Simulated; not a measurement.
# GaS3: a trial structure relaxed, part 2 of 4

Aim: relax GaS3 from this start, AlF3 type (R-3c, No. 167), and see where it ends.

DFT PBE, scalar-relativistic, plane waves, PAW. The steps go on from the part before.

## (3) Rough relaxation on the coarse mesh (candidate A)

Edit input.yaml of step 2 so:

```diff
@@ -17,3 +17,3 @@
 kpoints:
-  mp_grid: { grid: [6, 6, 6] }
+  mp_grid: { grid: [3, 3, 3] }
 hamiltonian:
@@ -27 +27,6 @@
   eigenvalues: true
+relax:
+  adjacent_minimum: "off"
+  f_tol: 0.04
+  max_steps: 70
+  cell: { stress_tol: 0.4 }
```

Launch:

```sh
$ dft run input.yaml --threads 1 --pin off --max-ram 2560MiB --backend cpu --events-out ev --progress --plain --runs-dir out
```

The log of the run:

```text
Warning: RAYON_NUM_THREADS=1 ignored (pool sized by the plan → 1); use --threads N
Engine: dft, x86_64-unknown-linux-gnu
Pseudopotentials: kind: paw
Pseudopotential: Ga, paw, valence charge 13, recommended cutoff 420 eV (normal), Ga.paw
Pseudopotential: S, paw, valence charge 6, recommended cutoff 420 eV (normal), S.paw
Functional definition: PBE
  parameter kappa = 0.804
  parameter beta = 0.06672455060314922
  exchange = pbe_x(kappa = kappa, mu = beta*pi^2/3)
  correlation = pbe_c(beta = beta)
Crystal: 8 atoms, lattice volume = 176.464 Å³
Basis set: ecut = 420 eV, 3485 PW (Γ), exchange–correlation on 90×90×90 points (8 copies of the dense FFT grid, shifted against one another)
Bands: 39, of which v1, the nominal top of the filled ones, is band 31 counted from 1 (30 counted from 0)
Symmetry: 12 space group operations
Space group: R-3c (ITA 167), of the structure as read, at distance tolerance 5.6e-5 Å
k-points: 6 of 27
Non-local potential: Ga, projectors of the file, l = 0: 2, l = 1: 2, l = 2: 3, l = 3: 1
Non-local potential: S, projectors of the file, l = 0: 2, l = 1: 2, l = 2: 2
PAW form: soft (Blöchl's): semilocal exchange-correlation on the pseudo side does not see the compensation charge
PAW one-centre angular grid: Ga, 590 points (default); XC on 64 Gauss nodes
PAW one-centre angular grid: S, 110 points (default); XC on 64 Gauss nodes
Initial density: superposition of atomic densities (neutral atoms: chi_scale 0, normalization atom), corrected by the library's trained network
Initial wavefunctions: pseudopotential atomic-orbital guess
Functional: x = pbe(κ = 0.804, μ = 0.2195149727645171), c = pbe(β = 0.06672455060314922)
SCF iter   1: F=—  HF=-12972.785720 eV  |F-HF|=—  |Δ(HF+E_count)|=         —  Δρ=4.46e-3  dr2=2.49e-2  ethr=1.77e-3  ⟨swp⟩=8.5  Hψ=1074  notcnv=0  defer=1
preconditioner: auto → LDOS  [metal: Δε(μ)=0.022 eV  Ē_g=11.832 eV  σ=0.100 eV  W_gap=0.12  n_scr=26 (ndim 8)  ℏωp=22.0 eV  f_vac=0.078  D(μ)=14.67/eV (n_scr^D=168)  β→1.0]
SCF iter   2: F=—  HF=-12972.785764 eV  |F-HF|=—  |Δ(HF+E_count)|=   4.38e-5  Δρ=2.72e-3  dr2=8.44e-3  ethr=4.01e-5  ⟨swp⟩=2.0  Hψ=475  notcnv=0  defer=6
SCF iter   3: F=—  HF=-12972.783527 eV  |F-HF|=—  |Δ(HF+E_count)|=   2.24e-3  Δρ=3.57e-4  dr2=2.23e-4  ethr=1.36e-5  ⟨swp⟩=2.0  Hψ=397  notcnv=0  defer=6
SCF iter   4: F=—  HF=-12972.783544 eV  |F-HF|=—  |Δ(HF+E_count)|=   1.72e-5  Δρ=1.66e-4  dr2=4.18e-5  ethr=3.60e-7  ⟨swp⟩=2.0  Hψ=407  notcnv=0  defer=6
SCF iter   5: F=—  HF=-12972.783647 eV  |F-HF|=—  |Δ(HF+E_count)|=   1.03e-4  Δρ=7.02e-5  dr2=6.30e-6  ethr=6.75e-8  ⟨swp⟩=2.0  Hψ=405  notcnv=0  defer=6
SCF iter   6: F=—  HF=-12972.783651 eV  |F-HF|=—  |Δ(HF+E_count)|=   3.43e-6  Δρ=1.85e-5  dr2=5.11e-7  ethr=1.02e-8  ⟨swp⟩=3.0  Hψ=408  notcnv=0  defer=6
SCF iter   7: F=-12972.783651 eV  HF=-12972.783651 eV  |F-HF|=2.46e-8  |Δ(HF+E_count)|=   2.18e-7  Δρ=5.36e-6  dr2=4.52e-8  ethr=1.61e-10  ⟨swp⟩=10.7  Hψ=1026  notcnv=0
SCF 1 converged in 7 iterations: F = -12972.783651 eV  dr2 = 4.52e-8
relax step   1: F+E_penalty+E_count = -12972.78365071 eV  Δ(F+E_penalty+E_count) = +0.000e0 eV  max|allowed force component| = 6.389e-1 eV/Å  Δτ_max = 0.0000 Å  P = +9.606 GPa  Ω = 176.464 Å³  (7 SCF iters, dr2 threshold 1.00e-7 eV, accepted)
Crystal: 8 atoms, lattice volume = 189.894 Å³
Basis set: ecut = 420 eV, 3727 PW (Γ), exchange–correlation on 90×90×90 points (8 copies of the dense FFT grid, shifted against one another)
Initial density: handed on by an earlier stage of this run
Initial wavefunctions: those handed on with the density
iter 1 solved again at ethr=4.39e-5 eV; its pass at ethr=3.10e-3 eV (dr2=2.72e-2 eV) is discarded
SCF iter   1: F=—  HF=-12973.535578 eV  |F-HF|=—  |Δ(HF+E_count)|=         —  Δρ=3.22e-3  dr2=2.62e-2  ethr=4.39e-5  ⟨swp⟩=2.5  Hψ=1382  notcnv=0
preconditioner: auto → LDOS  [metal: Δε(μ)=0.030 eV  Ē_g=11.376 eV  σ=0.100 eV  W_gap=0.17  n_scr=32 (ndim 8)  ℏωp=21.2 eV  f_vac=0.081  D(μ)=14.64/eV (n_scr^D=168)  β→1.0]
SCF iter   2: F=—  HF=-12973.529411 eV  |F-HF|=—  |Δ(HF+E_count)|=   6.17e-3  Δρ=1.33e-3  dr2=2.22e-3  ethr=4.23e-5  ⟨swp⟩=2.0  Hψ=418  notcnv=0
SCF iter   3: F=—  HF=-12973.530264 eV  |F-HF|=—  |Δ(HF+E_count)|=   8.53e-4  Δρ=9.73e-4  dr2=1.33e-3  ethr=3.59e-6  ⟨swp⟩=2.0  Hψ=412  notcnv=0
SCF iter   4: F=—  HF=-12973.529142 eV  |F-HF|=—  |Δ(HF+E_count)|=   1.12e-3  Δρ=2.17e-4  dr2=1.04e-4  ethr=2.15e-6  ⟨swp⟩=2.0  Hψ=412  notcnv=0
SCF iter   5: F=—  HF=-12973.529207 eV  |F-HF|=—  |Δ(HF+E_count)|=   6.54e-5  Δρ=5.91e-5  dr2=7.25e-6  ethr=1.68e-7  ⟨swp⟩=2.0  Hψ=420  notcnv=0
SCF iter   6: F=-12973.529210 eV  HF=-12973.529210 eV  |F-HF|=2.70e-7  |Δ(HF+E_count)|=   3.13e-6  Δρ=2.05e-5  dr2=6.87e-7  ethr=1.29e-9  ⟨swp⟩=5.7  Hψ=1161  notcnv=0
SCF 2 converged in 6 iterations: F = -12973.529210 eV  dr2 = 6.87e-7
relax step   2: F+E_penalty+E_count = -12973.52920988 eV  Δ(F+E_penalty+E_count) = -7.456e-1 eV  max|allowed force component| = 3.330e-1 eV/Å  Δτ_max = 0.0830 Å  P = +2.622 GPa  Ω = 189.894 Å³  energy of the carried Pulay correction = -2.112e-3 eV  (6 SCF iters, dr2 threshold 8.00e-7 eV, accepted)
Crystal: 8 atoms, lattice volume = 189.474 Å³
Basis set: ecut = 420 eV, 3697 PW (Γ), exchange–correlation on 90×90×90 points (8 copies of the dense FFT grid, shifted against one another)
iter 1 solved again at ethr=4.64e-5 eV; its pass at ethr=3.10e-3 eV (dr2=2.88e-2 eV) is discarded
SCF iter   1: F=—  HF=-12973.881714 eV  |F-HF|=—  |Δ(HF+E_count)|=         —  Δρ=5.46e-3  dr2=2.74e-2  ethr=4.64e-5  ⟨swp⟩=1.8  Hψ=1320  notcnv=0
preconditioner: auto → LDOS  [metal: Δε(μ)=0.055 eV  Ē_g=11.284 eV  σ=0.100 eV  W_gap=0.28  n_scr=32 (ndim 8)  ℏωp=21.2 eV  f_vac=0.039  D(μ)=12.06/eV (n_scr^D=118)  β→1.0]
SCF iter   2: F=—  HF=-12973.882760 eV  |F-HF|=—  |Δ(HF+E_count)|=   1.05e-3  Δρ=1.26e-3  dr2=3.39e-3  ethr=4.42e-5  ⟨swp⟩=2.0  Hψ=351  notcnv=0
SCF iter   3: F=—  HF=-12973.882067 eV  |F-HF|=—  |Δ(HF+E_count)|=   6.93e-4  Δρ=5.82e-4  dr2=4.97e-4  ethr=5.47e-6  ⟨swp⟩=2.0  Hψ=420  notcnv=0
SCF iter   4: F=—  HF=-12973.882018 eV  |F-HF|=—  |Δ(HF+E_count)|=   4.90e-5  Δρ=2.14e-4  dr2=6.00e-5  ethr=8.02e-7  ⟨swp⟩=2.0  Hψ=418  notcnv=0
SCF iter   5: F=—  HF=-12973.881998 eV  |F-HF|=—  |Δ(HF+E_count)|=   2.01e-5  Δρ=5.46e-5  dr2=7.24e-6  ethr=9.67e-8  ⟨swp⟩=2.2  Hψ=404  notcnv=0
SCF iter   6: F=—  HF=-12973.881999 eV  |F-HF|=—  |Δ(HF+E_count)|=   1.11e-6  Δρ=1.87e-5  dr2=9.52e-7  ethr=1.17e-8  ⟨swp⟩=2.0  Hψ=418  notcnv=0
SCF iter   7: F=-12973.881999 eV  HF=-12973.881999 eV  |F-HF|=1.05e-8  |Δ(HF+E_count)|=   2.58e-7  Δρ=6.71e-6  dr2=8.39e-8  ethr=1.29e-9  ⟨swp⟩=6.5  Hψ=933  notcnv=0
SCF 3 converged in 7 iterations: F = -12973.881999 eV  dr2 = 8.39e-8
relax step   3: F+E_penalty+E_count = -12973.88199892 eV  Δ(F+E_penalty+E_count) = -3.528e-1 eV  max|allowed force component| = 2.618e-1 eV/Å  Δτ_max = 0.1950 Å  P = -0.917 GPa  Ω = 189.474 Å³  energy of the carried Pulay correction = -2.049e-3 eV  (7 SCF iters, dr2 threshold 8.00e-7 eV, accepted)
[... from here on, the SCF cycles and remarks between the steps are left out ...]
relax step   4: F+E_penalty+E_count = -12974.34528378 eV  Δ(F+E_penalty+E_count) = -4.633e-1 eV  max|allowed force component| = 3.779e-1 eV/Å  Δτ_max = 0.1986 Å  P = -2.876 GPa  Ω = 181.628 Å³  energy of the carried Pulay correction = -8.309e-4 eV  (7 SCF iters, dr2 threshold 8.00e-7 eV, accepted)
relax step   5: F+E_penalty+E_count = -12975.05919115 eV  Δ(F+E_penalty+E_count) = -7.139e-1 eV  max|allowed force component| = 3.592e-1 eV/Å  Δτ_max = 0.1990 Å  P = -4.323 GPa  Ω = 171.254 Å³  energy of the carried Pulay correction = +8.634e-4 eV  (7 SCF iters, dr2 threshold 8.00e-7 eV, accepted)
relax step   6: F+E_penalty+E_count = -12975.68629260 eV  Δ(F+E_penalty+E_count) = -6.271e-1 eV  max|allowed force component| = 1.987e-1 eV/Å  Δτ_max = 0.1986 Å  P = -4.611 GPa  Ω = 159.748 Å³  energy of the carried Pulay correction = +2.865e-3 eV  (7 SCF iters, dr2 threshold 8.00e-7 eV, accepted)
relax step   7: F+E_penalty+E_count = -12976.11483673 eV  Δ(F+E_penalty+E_count) = -4.285e-1 eV  max|allowed force component| = 2.199e-1 eV/Å  Δτ_max = 0.1957 Å  P = +1.043 GPa  Ω = 142.614 Å³  energy of the carried Pulay correction = +6.114e-3 eV  (7 SCF iters, dr2 threshold 8.00e-7 eV, accepted)
relax step   8: F+E_penalty+E_count = -12976.06582003 eV  Δ(F+E_penalty+E_count) = +4.902e-2 eV  max|allowed force component| = 3.257e-1 eV/Å  Δτ_max = 0.1142 Å  P = +1.001 GPa  Ω = 143.748 Å³  energy of the carried Pulay correction = +5.888e-3 eV  (6 SCF iters, dr2 threshold 8.00e-7 eV, rejected (line search))
relax step   9: F+E_penalty+E_count = -12976.16483377 eV  Δ(F+E_penalty+E_count) = -5.000e-2 eV  max|allowed force component| = 5.304e-2 eV/Å  Δτ_max = 0.0357 Å  P = +0.327 GPa  Ω = 144.361 Å³  energy of the carried Pulay correction = +5.767e-3 eV  (8 SCF iters, accepted)
relax step  10: F+E_penalty+E_count = -12976.20625873 eV  Δ(F+E_penalty+E_count) = -4.142e-2 eV  max|allowed force component| = 4.575e-2 eV/Å  Δτ_max = 0.0222 Å  P = +0.021 GPa  Ω = 145.929 Å³  energy of the carried Pulay correction = +5.459e-3 eV  (6 SCF iters, dr2 threshold 8.00e-7 eV, accepted)
relax step  11: F+E_penalty+E_count = -12976.26594912 eV  Δ(F+E_penalty+E_count) = -5.969e-2 eV  max|allowed force component| = 8.121e-2 eV/Å  Δτ_max = 0.0066 Å  P = +0.020 GPa  Ω = 147.213 Å³  energy of the carried Pulay correction = +5.208e-3 eV  (6 SCF iters, dr2 threshold 8.00e-7 eV, accepted)
relax step  12: F+E_penalty+E_count = -12976.34615442 eV  Δ(F+E_penalty+E_count) = -8.021e-2 eV  max|allowed force component| = 3.647e-2 eV/Å  Δτ_max = 0.0086 Å  P = +0.454 GPa  Ω = 148.131 Å³  energy of the carried Pulay correction = +5.031e-3 eV  (6 SCF iters, dr2 threshold 8.00e-7 eV, accepted)
relax step  13: F+E_penalty+E_count = -12976.40258200 eV  Δ(F+E_penalty+E_count) = -5.643e-2 eV  max|allowed force component| = 3.821e-2 eV/Å  Δτ_max = 0.0017 Å  P = -0.051 GPa  Ω = 151.126 Å³  energy of the carried Pulay correction = +4.457e-3 eV  (7 SCF iters, dr2 threshold 8.00e-7 eV, accepted)
relax step  14: F+E_penalty+E_count = -12976.40776862 eV  Δ(F+E_penalty+E_count) = -5.187e-3 eV  max|allowed force component| = 1.678e-1 eV/Å  Δτ_max = 0.0154 Å  P = +0.583 GPa  Ω = 151.618 Å³  energy of the carried Pulay correction = +4.364e-3 eV  (7 SCF iters, dr2 threshold 8.00e-7 eV, accepted)
relax step  15: F+E_penalty+E_count = -12976.42220572 eV  Δ(F+E_penalty+E_count) = -1.444e-2 eV  max|allowed force component| = 1.226e-2 eV/Å  Δτ_max = 0.0361 Å  P = -0.012 GPa  Ω = 151.777 Å³  energy of the carried Pulay correction = +4.334e-3 eV  (6 SCF iters, dr2 threshold 8.00e-7 eV, accepted)
relax step  16: F+E_penalty+E_count = -12976.44599128 eV  Δ(F+E_penalty+E_count) = -2.379e-2 eV  max|allowed force component| = 1.202e-2 eV/Å  Δτ_max = 0.0000 Å  P = +0.226 GPa  Ω = 151.777 Å³  stress off target by 5.05e-1 GPa  SCF on the basis re-selected at this cell (its energy is not comparable with the rows above)  (7 SCF iters)
relax step  17: F+E_penalty+E_count = -12976.45132811 eV  Δ(F+E_penalty+E_count) = -5.337e-3 eV  max|allowed force component| = 3.411e-2 eV/Å  Δτ_max = 0.0144 Å  P = +0.080 GPa  Ω = 152.284 Å³  energy of the carried Pulay correction = -6.665e-5 eV  (6 SCF iters, dr2 threshold 6.37e-7 eV, accepted)
relax step  18: F+E_penalty+E_count = -12976.45709932 eV  Δ(F+E_penalty+E_count) = -5.771e-3 eV  max|allowed force component| = 7.053e-2 eV/Å  Δτ_max = 0.0783 Å  P = +0.276 GPa  Ω = 152.148 Å³  energy of the carried Pulay correction = -3.091e-5 eV  (8 SCF iters, accepted)
relax step  19: F+E_penalty+E_count = -12976.46401464 eV  Δ(F+E_penalty+E_count) = -6.915e-3 eV  max|allowed force component| = 8.780e-2 eV/Å  Δτ_max = 0.0353 Å  P = -0.489 GPa  Ω = 152.695 Å³  energy of the carried Pulay correction = -1.130e-4 eV  (6 SCF iters, dr2 threshold 8.00e-7 eV, accepted)
relax step  20: F+E_penalty+E_count = -12976.47165212 eV  Δ(F+E_penalty+E_count) = -7.637e-3 eV  max|allowed force component| = 1.593e-3 eV/Å  Δτ_max = 0.0356 Å  P = -0.177 GPa  Ω = 152.091 Å³  energy of the carried Pulay correction = -3.068e-5 eV  (6 SCF iters, dr2 threshold 8.00e-7 eV, accepted)
Basis set: ecut = 420 eV, 2967 PW (Γ), exchange–correlation on 100×100×100 points (8 copies of the dense FFT grid, shifted against one another)
iter 1 solved again at ethr=1.17e-7 eV; its pass at ethr=3.10e-3 eV (dr2=7.26e-5 eV) is discarded
SCF iter   1: F=—  HF=-12976.470455 eV  |F-HF|=—  |Δ(HF+E_count)|=         —  Δρ=2.41e-4  dr2=2.00e-6  ethr=1.17e-7  ⟨swp⟩=3.0  Hψ=1612  notcnv=0
preconditioner: auto → Resta (q_TF=auto, 2.349 Å⁻¹)  ε∞=5.1  [insulator: Δε(μ)=0.220 eV  Ē_g=11.679 eV  σ=0.100 eV  W_gap=0.73  n_scr=28 (ndim 8)  ℏωp=23.7 eV  f_vac=0.000  D(μ)=4.66/eV (n_scr^D=28)  ε∞_Penn≈5.1]
SCF iter   2: F=—  HF=-12976.471340 eV  |F-HF|=—  |Δ(HF+E_count)|=   8.84e-4  Δρ=1.22e-4  dr2=5.10e-7  ethr=3.22e-9  ⟨swp⟩=2.0  Hψ=312  notcnv=0
SCF iter   3: F=—  HF=-12976.471673 eV  |F-HF|=—  |Δ(HF+E_count)|=   3.33e-4  Δρ=3.50e-6  dr2=5.44e-9  ethr=8.22e-10  ⟨swp⟩=2.2  Hψ=379  notcnv=0
iter 4 did not close the SCF: its close was put off for the readings that it lacked (scf_convergence_deferred on its scf_iter line)
SCF iter   4: F=-12976.471673 eV  HF=-12976.471673 eV  |F-HF|=2.21e-9  |Δ(HF+E_count)|=   1.19e-7  Δρ=5.92e-7  dr2=3.42e-10  ethr=8.78e-12  ⟨swp⟩=2.0  Hψ=412  notcnv=0
iter 5 did not close the SCF: its close was put off for the readings that it lacked (scf_convergence_deferred on its scf_iter line)
SCF iter   5: F=-12976.471673 eV  HF=-12976.471673 eV  |F-HF|=5.06e-10  |Δ(HF+E_count)|=   1.83e-9  Δρ=3.17e-7  dr2=1.33e-10  ethr=1.00e-12  ⟨swp⟩=2.7  Hψ=413  notcnv=0
SCF iter   6: F=-12976.471673 eV  HF=-12976.471673 eV  |F-HF|=5.46e-12  |Δ(HF+E_count)|=  5.62e-10  Δρ=4.99e-8  dr2=4.77e-12  ethr=1.00e-12  ⟨swp⟩=2.7  Hψ=732  notcnv=0
SCF 21 converged in 6 iterations: F = -12976.471673 eV  dr2 = 4.77e-12
relax step  21: F+E_penalty+E_count = -12976.47167270 eV  Δ(F+E_penalty+E_count) = -2.059e-5 eV  max|allowed force component| = 1.587e-3 eV/Å  Δτ_max = 0.0000 Å  P = -0.174 GPa  Ω = 152.091 Å³  stress off target by 2.81e-1 GPa  SCF on the basis re-selected at this cell (its energy is not comparable with the rows above)  (6 SCF iters)
basis re-selected at this cell: Δ(F+E_penalty+E_count) = -2.059e-5 eV, ΔP = +0.003 GPa vs the last step (what re-selecting the basis moved, of the pressure what is left beyond the Pulay correction that the steps carried, after the strain that the cell walked since its last selection, with what the two solves' SCF thresholds leave and, on support functions, any second-order correction that the steps lacked; it is no measure of the basis error at this ecutwfc). The dense FFT grid was sized anew with the basis: this SCF ran on 50×50×50 points, the steps before it on 48×48×48, so part of this shift can come from that change (see relax.cell in the input reference). This SCF's stress stands 2.81e-1 GPa from its target on what of the cell is left free (relax.cell.stress_tol is 4.00e-1 GPa) and its largest allowed force component is 1.59e-3 eV/Å (relax.f_tol is 4.00e-2 eV/Å): within both
SCF converged after 6 iterations
Free energy (F): -12976.471673 eV
Harris-Foulkes:  -12976.471673 eV  (|F-HF|=5.46e-12)
Internal energy: -12976.448355 eV  (E = F + TS)
E sigma→0 (E₀):  -12976.460014 eV
Entropy (-TS):   -0.023317 eV (-2.915 meV/atom)
Fermi energy:    6.997981 eV
--- Per-component energies (eV) ---
  E_band       = -112.047179
  E_kinetic    = 858.989640
  E_local      = -4980.688786  (includes V_loc(G=0)·N_el)
  E_nonlocal   = 1029.313510
  E_hartree    = 2237.481909
  E_xc         = -713.134810
  E_vxc        = -630.870956  (∫ρ·V_xc dr)
  E_paw        = -7585.624417  (= ΣΔE_a)
  E_vpaw       = -863.754071  (= ΣTr[D̂ρ^β])
  E_aug_tail   = -0.000243  (compensation charges beyond the density's cutoff)
  E_ewald      = -3822.785160
  E_smearing   = -0.023317  (= −TS)
  E_closure    = -0.000000  (closes the sum)
  Σ components = -12976.471673   (vs F -12976.471673, Δ=0.00e0)
--- Forces (eV/Å), atoms counted from 1 ---
  atom   1  Ga     0.00000000     0.00000000     0.00000000
  atom   2  Ga     0.00000000    -0.00000000     0.00000000
  atom   3  S     -0.00158713    -0.00000000    -0.00000000
  atom   4  S      0.00079356    -0.00137449    -0.00000000
  atom   5  S      0.00079356     0.00137449     0.00000000
  atom   6  S      0.00158713     0.00000000     0.00000000
  atom   7  S     -0.00079356     0.00137449     0.00000000
  atom   8  S     -0.00079356    -0.00137449    -0.00000000
  max |Σ_I F_I| component: 9.22e-18 eV/Å
--- Stress (GPa, compression-positive) ---
       -0.281436      -0.000000      -0.000000
       -0.000000      -0.281436      -0.000000
       -0.000000      -0.000000       0.041726
  P = ⅓ Tr σ = -0.1737 GPa (-1.737 kbar)
--- Band table (eV; the first three rows and the last of 6) ---
  k-point 0: bands = ["-8.2013", "-8.0514", "-8.0514", "-7.9222", "-7.9222", "-7.8459", "-7.8459", "-7.8300", "-7.8300", "-7.8146", "-7.7473", "-7.2196", "-4.3819", "-4.3819", "-4.0456", "-4.0456", "-1.0570", "0.6277", "1.3328", "1.9310", "1.9310", "2.9583", "3.0246", "3.0246", "3.4899", "5.4864", "5.4864", "5.5422", "5.5914", "5.5914", "7.3141", "8.9661", "8.9661", "8.9944", "8.9944", "10.7703", "10.7703", "11.1338", "12.3856"]
  k-point 1: bands = ["-8.0879", "-8.0443", "-7.9906", "-7.9766", "-7.8554", "-7.8434", "-7.8424", "-7.8365", "-7.8337", "-7.8174", "-7.4248", "-6.6413", "-5.4427", "-5.0946", "-4.5356", "-4.4693", "-0.4443", "0.3875", "1.3623", "2.4484", "2.8187", "3.0727", "4.0140", "4.4063", "4.8629", "4.9000", "5.3274", "5.5381", "5.9108", "6.1542", "6.6187", "6.7724", "7.9523", "7.9833", "8.8651", "9.5123", "11.2601", "12.5307", "12.9656"]
  k-point 2: bands = ["-8.1407", "-8.0172", "-8.0081", "-7.9209", "-7.8537", "-7.8461", "-7.8403", "-7.8312", "-7.8301", "-7.8126", "-7.4117", "-6.6850", "-5.4133", "-5.0801", "-4.7427", "-4.3725", "-0.5480", "1.0304", "1.7956", "1.9606", "2.4224", "3.8337", "3.8414", "4.1325", "4.4638", "4.7096", "4.9927", "5.1862", "5.7469", "6.5295", "6.5500", "6.8221", "7.9651", "8.1653", "8.9720", "10.3222", "11.4459", "12.6804", "12.8983"]
  k-point 5: bands = ["-8.1237", "-8.0308", "-8.0058", "-7.9594", "-7.8440", "-7.8427", "-7.8409", "-7.8355", "-7.8202", "-7.8147", "-7.1020", "-7.0304", "-5.5830", "-4.8761", "-4.7659", "-4.3401", "-0.1115", "0.6812", "1.3455", "2.2773", "2.8484", "3.3782", "3.5216", "3.8525", "4.4482", "4.9973", "5.0456", "5.7248", "6.0033", "6.2051", "6.5735", "6.8214", "7.7543", "8.0845", "9.3157", "9.6927", "11.8288", "12.2726", "12.7493"]
--- Relaxed structure (19 steps of the walk, 18 accepted, 2 SCFs on fresh bases) ---
  F+E_penalty+E_count = -12976.47167270 eV   max|allowed force component| = 1.587e-3 eV/Å   (the final SCF, on the basis selected at the relaxed cell)
  cell:  # Å, volume = 152.0905 Å³
    - [2.5922427024213457, 1.4966320220062816, 6.533715237068002]
    - [-2.5922427024213457, 1.4966320220062816, 6.533715237068002]
    - [-1.775051536685956e-32, -2.9932640441371396, 6.533715237039466]
  atoms:
    - { symbol: Ga, position: [0.5000000000000001, 0.5000000000000001, 0.5] }
    - { symbol: Ga, position: [1.6912492081921296e-18, 5.617478086773544e-20, -1.7474239890718967e-18] }
    - { symbol: S, position: [0.03767003738243663, 0.46232996261756354, 0.75] }
    - { symbol: S, position: [0.7500000000000002, 0.03767003738243668, 0.4623299626175635] }
    - { symbol: S, position: [0.46232996261756343, 0.7500000000000001, 0.037670037382436405] }
    - { symbol: S, position: [0.9623299626175638, 0.5376700373824368, 0.25000000000000006] }
    - { symbol: S, position: [0.2499999999999999, 0.9623299626175634, 0.5376700373824363] }
    - { symbol: S, position: [0.5376700373824367, 0.2500000000000001, 0.9623299626175637] }
```

Run time: 2.8 min. Hardware: 1 thread of AMD EPYC (Zen 3), shared host; peak memory 0.47 GiB.

The steps of the relaxation:

```
step  energy from step 1 (eV/cell)  largest force component (eV/Å)  pressure (GPa)  volume (Å³)
   1                        0.0000                          0.6389            9.61       176.46
   2                       -0.7456                          0.3330            2.62       189.89
   3                       -1.0983                          0.2618           -0.92       189.47
   4                       -1.5616                          0.3779           -2.88       181.63
   5                       -2.2755                          0.3592           -4.32       171.25
   6                       -2.9026                          0.1987           -4.61       159.75
   7                       -3.3312                          0.2199            1.04       142.61
   8                       -3.2822                          0.3257            1.00       143.75
   9                       -3.3812                          0.0530            0.33       144.36
  10                       -3.4226                          0.0457            0.02       145.93
  11                       -3.4823                          0.0812            0.02       147.21
  12                       -3.5625                          0.0365            0.45       148.13
  13                       -3.6189                          0.0382           -0.05       151.13
  14                       -3.6241                          0.1678            0.58       151.62
  15                       -3.6386                          0.0123           -0.01       151.78
  16                       -3.6623                          0.0120            0.23       151.78
  17                       -3.6677                          0.0341            0.08       152.28
  18                       -3.6734                          0.0705            0.28       152.15
  19                       -3.6804                          0.0878           -0.49       152.70
  20                       -3.6880                          0.0016           -0.18       152.09
  21                       -3.6880                          0.0016           -0.17       152.09
```

Step 1 is the start. Steps 16, 21 each repeat the geometry before them on a plane-wave basis chosen anew, so the energy can jump there without any move. Step 8 was tried and not accepted.

Lengths and angles in the start's conventional setting:

|  | before | after | change |
| --- | --- | --- | --- |
| a (Å) | 6.233 | 5.184 | -16.8 % |
| b (Å) | 6.233 | 5.184 | -16.8 % |
| c (Å) | 15.734 | 19.601 | +24.6 % |
| volume (Å³/atom) | 22.06 | 19.01 | -13.8 % |
| shortest distance (Å) | 2.272 | 2.474 | +8.9 % |
| space group (0.01 Å) | R-3c | R-3c | same |

The run keeps the 12 symmetry operations of the start, so it could not have lowered the symmetry.

(Part 2 of 4 ends here.)
